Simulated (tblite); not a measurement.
# C3H9NOSi2: the cost of one run

The runs use tblite 0.8.0 and PySCF 2.14.0, with density-fitted response routines of our own; the level of theory stands in each step. All values are computed, except where a source is named. Atoms are numbered from 0 throughout.

## Step 1: The starting structure

16 atoms, charge 0, multiplicity 1; geometry from: force field or distance geometry start.

Bonds of the start (Å): C0–N1 1.29, N1–Si2 1.73, Si2–C3 1.86, C3–C4 1.49, C4–Si5 1.86, Si5–O6 1.72, O6–Si2 1.71, C0–H7 1.10, C0–H8 1.07, Si2–H9 1.46, C3–H10 1.10, C3–H11 1.13, C4–H12 1.11, C4–H13 1.10, Si5–H14 1.45, Si5–H15 1.47.

## Step 2: Optimising the geometry with GFN2-xTB

Job settings and geometry (Å):

```
{"job": {"kind": "relax", "xc": "GFN2-xTB", "basis": "xTB"}, "charge": 0, "multiplicity": 1}
C      3.220500    -0.588200     0.476900
N      1.983300    -0.813200     0.770800
Si     0.654600    -0.152700    -0.118400
C     -0.932100    -1.058800     0.234100
C     -2.014800    -0.051800     0.446400
Si    -1.306800     1.622900     0.074000
O      0.366700     1.443200     0.426000
H      3.961800    -1.066700     1.136600
H      3.540300     0.022600    -0.335900
H      0.881700    -0.222600    -1.558600
H     -1.135500    -1.783800    -0.567500
H     -0.782600    -1.622200     1.201600
H     -2.913600    -0.242400    -0.184200
H     -2.280100    -0.089000     1.514200
H     -1.411300     2.033800    -1.309500
H     -1.839500     2.577700     1.049400
```

Run with:

```console
OMP_NUM_THREADS=1 python probes_run.py task.json out
```

The driver reads the jobs from task.json and runs them one after another.

Q: Estimate the wall time and peak memory of this first job on 1 thread of Arm Neoverse N1, shared host.

About 1.4 s, with a peak of 0.18 GiB.
